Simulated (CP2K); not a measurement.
# CH3InO (SMILES [H][In]([H])([H])<-[C-]#[O+]) at SOS-MP2/x2c-SVPall (ZORA, density fitting, minimax 0, ngrids 5, quadrature points 8)

What is the energy change on altering one bond length of CH3InO at SOS-MP2/x2c-SVPall (ZORA, density fitting, minimax 0, ngrids 5, quadrature points 8)? 

The calculation is run with CP2K 2026.2.

3 further runs of the same task are left out: 3 set aside as unsound or not needed.

### 1 Starting point

CH3InO: 6 atoms, total charge 0, spin state singlet. As SMILES, `[H][In]([H])([H])<-[C-]#[O+]`. The shape comes from GFN1-xTB, which is rough for such elements, and wasn't checked as a minimum.

Bond lengths: In1–C2 2.441 Å, C2–O3 1.120 Å, In1–H4 1.701 Å, In1–H5 1.700 Å, In1–H6 1.701 Å. Angles: In1–C2–O3 178.1°, C2–In1–H4 93.1°, C2–In1–H5 94.1°, C2–In1–H6 93.2°, H4–In1–H5 119.8°, H4–In1–H6 119.5°, H5–In1–H6 119.7°.

### 2 A single-point energy at SOS-MP2/x2c-SVPall (ZORA, density fitting, minimax 0, ngrids 5, quadrature points 8)

File run.inp:

```
&GLOBAL
 PROJECT run
 RUN_TYPE ENERGY
 PRINT_LEVEL MEDIUM
&END

&FORCE_EVAL
 METHOD Quickstep
 &DFT
  BASIS_SET_FILE_NAME ./x2c_svpall.basis
  POTENTIAL_FILE_NAME POTENTIAL
  AUTO_BASIS RI_AUX MEDIUM
  SORT_BASIS EXP
  &QS
   METHOD GAPW
   EPS_DEFAULT 1.0E-10
  &END
  &MGRID
   CUTOFF 280
   REL_CUTOFF 60
   NGRIDS 5
  &END
  &POISSON
   PERIODIC NONE
   POISSON_SOLVER MULTIPOLE
  &END
  &SCF
   SCF_GUESS ATOMIC
   EPS_SCF 5.0E-07
   MAX_SCF 50
   &OT
    MINIMIZER DIIS
    PRECONDITIONER FULL_ALL
   &END
   &OUTER_SCF
    EPS_SCF 5.0E-07
    MAX_SCF 10
   &END
  &END
  &XC
   &XC_FUNCTIONAL NONE
   &END
   &HF
    FRACTION 1
    &SCREENING
     EPS_SCHWARZ 1.0E-09
    &END
    &MEMORY
     MAX_MEMORY 1050
    &END
   &END
   &WF_CORRELATION
    &RI_SOS_MP2
     QUADRATURE_POINTS 8
    &END
    SCALE_S 1.3
    MEMORY 900
    &INTEGRALS
     ERI_METHOD OS
    &END
    &LOW_SCALING
    &END
   &END
  &END
  &RELATIVISTIC
   METHOD ZORA
   ZORA_TYPE MP
   TRANSFORMATION ATOM
   POTENTIAL FULL
  &END
  &PRINT
   &MOMENTS
    PERIODIC F
    REFERENCE COM
    MAX_MOMENT 1
   &END
   &MO_CUBES
    NLUMO 5
    NHOMO -1
    WRITE_CUBE F
   &END
   &HIRSHFELD OFF
   &END
  &END
 &END
 &SUBSYS
  &CELL
   ABC 9.6 9.9 10.7
   PERIODIC NONE
  &END
  &COORD
   In    -0.014220    -0.000860    -0.949190
   C      0.011440     0.017450     1.491920
   O      0.045080    -0.004700     2.611200
   H      1.683720     0.000680    -1.058710
   H     -0.869060     1.463800    -1.072380
   H     -0.856960    -1.476380    -1.022840
  &END
  &TOPOLOGY
   &CENTER_COORDINATES
   &END
  &END
  &KIND In
   BASIS_SET x2c-SVPall
   POTENTIAL ALL
   &POTENTIAL
    10 19 20
    0.50000000 0
   &END
  &END
  &KIND C
   BASIS_SET x2c-SVPall
   POTENTIAL ALL
  &END
  &KIND O
   BASIS_SET x2c-SVPall
   POTENTIAL ALL
  &END
  &KIND H
   BASIS_SET x2c-SVPall
   POTENTIAL ALL
  &END
 &END
&END
```

On the command line:

```bash
$ OMP_NUM_THREADS=1 cp2k.psmp run.inp > run.out
```

Standard output, cut to the lines that bear on the results:

```text
CP2K| version string:                                       CP2K version 2026.2
[...]
 GLOBAL| Method name                                                        CP2K
[...]
 GLOBAL| Run type                                                         ENERGY
[...]
 DFT| Spin restricted Kohn-Sham (RKS) calculation                            RKS
 DFT| Multiplicity                                                             1
[...]
 DFT| Charge                                                                   0
[...]
 QS| Method:                                                                GAPW
[...]
 QS| Density cutoff [a.u.]:                                                140.0
[...]
 QS| Relative density cutoff [a.u.]:                                        30.0
[...]
                             - Atoms:                                          6
[...]
                             - Spherical basis functions:                     79
[...]
 Number of electrons:                                                         66
[...]
     1 OT DIIS     0.15E+00  101.5     0.86058139     -5862.4382897747 -5.86E+03
[...]
    12 OT DIIS     0.15E+00    0.3     0.00000047     -6090.9858575935 -1.71E-08
  *** SCF run converged in    12 steps ***
[...]
  Overlap energy of the core charge distribution:               0.00001714910994
  Self energy of the core charge distribution:              -1460.87347882169092
  Core Hamiltonian energy:                                  -5221.12560796820162
  Hartree energy:                                             375.48498597704958
  Exchange-correlation energy:                                  0.00000000000000
  Hartree-Fock Exchange energy:                              -172.98757399185206
[...]
                     Mulliken Population Analysis
 #  Atom  Element  Kind  Atomic population                           Net charge
       1     In       1         48.443991                              0.556009
       2     C        2          5.811251                              0.188749
       3     O        3          8.114136                             -0.114136
       4     H        4          1.209907                             -0.209907
       5     H        4          1.209966                             -0.209966
       6     H        4          1.210749                             -0.210749
 # Total charge                             66.000000                  0.000000
[...]
  Dipole moment [Debye]
    X=  0.8709145E-02 Y=  0.3557903E-01 Z=  0.1669010E+01  Total=      1.6694118
[...]
 WARNING : did not converge in ot_eigensolver
 number of iterations          299  exceeded maximum
 current gradient / target gradient   1.8895947135914729E-005  /    1.0000000000000001E-005
[...]
 HOMO - LUMO gap [eV] :   13.210790
[...]
 ENERGY| Total FORCE_EVAL ( QS ) energy [hartree]          -6091.383193877602935
[...]
```

Run time: 2.1 min. Hardware: 1 thread of Arm Neoverse V1, shared host; peak memory 0.69 GiB.

### 3 The distorted shape, same level

File qs.inp:

```
&GLOBAL
    PROJECT_NAME qs
    RUN_TYPE ENERGY
    PRINT_LEVEL MEDIUM
&END GLOBAL

&FORCE_EVAL
    METHOD Quickstep
    &DFT
        BASIS_SET_FILE_NAME ./x2c_svpall.basis
        POTENTIAL_FILE_NAME POTENTIAL
        AUTO_BASIS RI_AUX MEDIUM
        SORT_BASIS EXP
        CHARGE 0
        MULTIPLICITY 1
        &QS
            METHOD GAPW
            EPS_DEFAULT 1.0E-10
        &END QS
        &MGRID
            CUTOFF 280
            REL_CUTOFF 60
            NGRIDS 5
        &END MGRID
        &POISSON
            PERIODIC NONE
            POISSON_SOLVER MULTIPOLE
        &END POISSON
        &SCF
            SCF_GUESS ATOMIC
            EPS_SCF 5.0E-07
            MAX_SCF 50
            &OT ON
                MINIMIZER DIIS
                PRECONDITIONER FULL_ALL
            &END OT
            &OUTER_SCF
                EPS_SCF 5.0E-07
                MAX_SCF 10
            &END OUTER_SCF
        &END SCF
        ! exchange and correlation
        &XC
            &XC_FUNCTIONAL NONE
            &END XC_FUNCTIONAL
            ! exact exchange
            &HF
                FRACTION 1
                &SCREENING
                    EPS_SCHWARZ 1.0E-09
                    SCREEN_ON_INITIAL_P F
                &END SCREENING
                &INTERACTION_POTENTIAL
                    POTENTIAL_TYPE COULOMB
                &END INTERACTION_POTENTIAL
                &MEMORY
                    MAX_MEMORY 1050
                &END MEMORY
            &END HF
            ! correlation from orbitals
            &WF_CORRELATION
                &RI_SOS_MP2
                    QUADRATURE_POINTS 8
                &END RI_SOS_MP2
                SCALE_S 1.3
                MEMORY 900
                &INTEGRALS
                    ERI_METHOD OS
                &END INTEGRALS
                &LOW_SCALING
                &END LOW_SCALING
            &END WF_CORRELATION
        &END XC
        &RELATIVISTIC
            METHOD ZORA
            ZORA_TYPE MP
            TRANSFORMATION ATOM
            POTENTIAL FULL
        &END RELATIVISTIC
        &PRINT
            &MOMENTS
                PERIODIC F
                REFERENCE COM
                MAX_MOMENT 1
            &END MOMENTS
            &MO_CUBES
                NLUMO 5
                NHOMO -1
                WRITE_CUBE F
            &END MO_CUBES
            &HIRSHFELD OFF
            &END HIRSHFELD
        &END PRINT
    &END DFT
    &SUBSYS
        ! vacuum box
        &CELL
            ABC [angstrom] 9.9 10.5 10.7
            PERIODIC NONE
        &END CELL
        &COORD
            In     0.284995    -0.513526    -0.906071
            C      0.310655    -0.495216     1.535039
            O      0.344295    -0.517366     2.654319
            H      1.982935    -0.511986    -1.015591
            H     -0.869060     1.463800    -1.072380
            H     -0.557745    -1.989046    -0.979721
        &END COORD
        &TOPOLOGY
            &CENTER_COORDINATES
            &END CENTER_COORDINATES
        &END TOPOLOGY
        &KIND In
            BASIS_SET x2c-SVPall
            POTENTIAL ALL
            &POTENTIAL
                10 19 20
                0.50000000 0
            &END POTENTIAL
        &END KIND
        &KIND C
            BASIS_SET x2c-SVPall
            POTENTIAL ALL
        &END KIND
        &KIND O
            BASIS_SET x2c-SVPall
            POTENTIAL ALL
        &END KIND
        &KIND H
            BASIS_SET x2c-SVPall
            POTENTIAL ALL
        &END KIND
    &END SUBSYS
&END FORCE_EVAL
```

On the command line:

```bash
$ OMP_NUM_THREADS=1 cp2k.psmp -i qs.inp -o qs.out
```

Standard output, cut to the lines that bear on the results:

```text
CP2K| version string:                                       CP2K version 2026.2
[...]
 GLOBAL| Method name                                                        CP2K
[...]
 GLOBAL| Run type                                                         ENERGY
[...]
 DFT| Spin restricted Kohn-Sham (RKS) calculation                            RKS
 DFT| Multiplicity                                                             1
[...]
 DFT| Charge                                                                   0
[...]
 QS| Method:                                                                GAPW
[...]
 QS| Density cutoff [a.u.]:                                                140.0
[...]
 QS| Relative density cutoff [a.u.]:                                        30.0
[...]
                             - Atoms:                                          6
[...]
                             - Spherical basis functions:                     79
[...]
 Number of electrons:                                                         66
[...]
     1 OT DIIS     0.15E+00  103.8     0.90058501     -5837.7152679614 -5.84E+03
[...]
    13 OT DIIS     0.15E+00    0.3     0.00000032     -6090.9475791989  2.85E-08
  *** SCF run converged in    13 steps ***
[...]
  Overlap energy of the core charge distribution:               0.00001711219489
  Self energy of the core charge distribution:              -1460.87347882169092
  Core Hamiltonian energy:                                  -5221.27327382967724
  Hartree energy:                                             375.57168661126320
  Exchange-correlation energy:                                  0.00000000000000
  Hartree-Fock Exchange energy:                              -172.90047404847505
[...]
  Dipole moment [Debye]
    X=  0.8399933E+00 Y= -0.1375352E+01 Z=  0.1903101E+01  Total=      2.4937877
[...]
 WARNING : did not converge in ot_eigensolver
 number of iterations          299  exceeded maximum
 current gradient / target gradient   4.6825893532818326E-005  /    1.0000000000000001E-005
[...]
 HOMO - LUMO gap [eV] :   11.285300
[...]
 ENERGY| Total FORCE_EVAL ( QS ) energy [hartree]          -6091.344971281518156
[...]
```

Run time: 2.2 min. Hardware: 1 thread of Arm Neoverse V1, shared host; peak memory 0.71 GiB.

### 4 Outcome

At SOS-MP2/x2c-SVPall (ZORA, density fitting, minimax 0, ngrids 5, quadrature points 8):

| quantity | value |
| --- | --- |
| first shape: total energy | -6091.38319 Eh |
| first shape: dipole moment (of the density that the program reports) | 1.67 D |
| first shape: HOMO energy (Hartree–Fock orbitals) | -10.85 eV |
| first shape: LUMO energy (Hartree–Fock orbitals) | 2.36 eV |
| first shape: HOMO–LUMO gap (Hartree–Fock orbitals) | 13.21 eV |
| first shape: correlation energy | -397.3 mEh |
| distorted shape: total energy | -6091.34497 Eh |
| distorted shape: dipole moment (of the density that the program reports) | 2.49 D |
| distorted shape: HOMO energy (Hartree–Fock orbitals) | -9.52 eV |
| distorted shape: LUMO energy (Hartree–Fock orbitals) | 1.77 eV |
| distorted shape: HOMO–LUMO gap (Hartree–Fock orbitals) | 11.29 eV |
| distorted shape: correlation energy | -397.4 mEh |
| energy change with the In1–H5 bond stretched from 1.700 to 2.295 Å | 1.040 eV |

What this shows: With the In1–H5 bond stretched from 1.700 to 2.295 Å the energy rises by 1.04 eV (100 kJ/mol). The first shape isn't relaxed at this level, so the change isn't measured from a minimum.
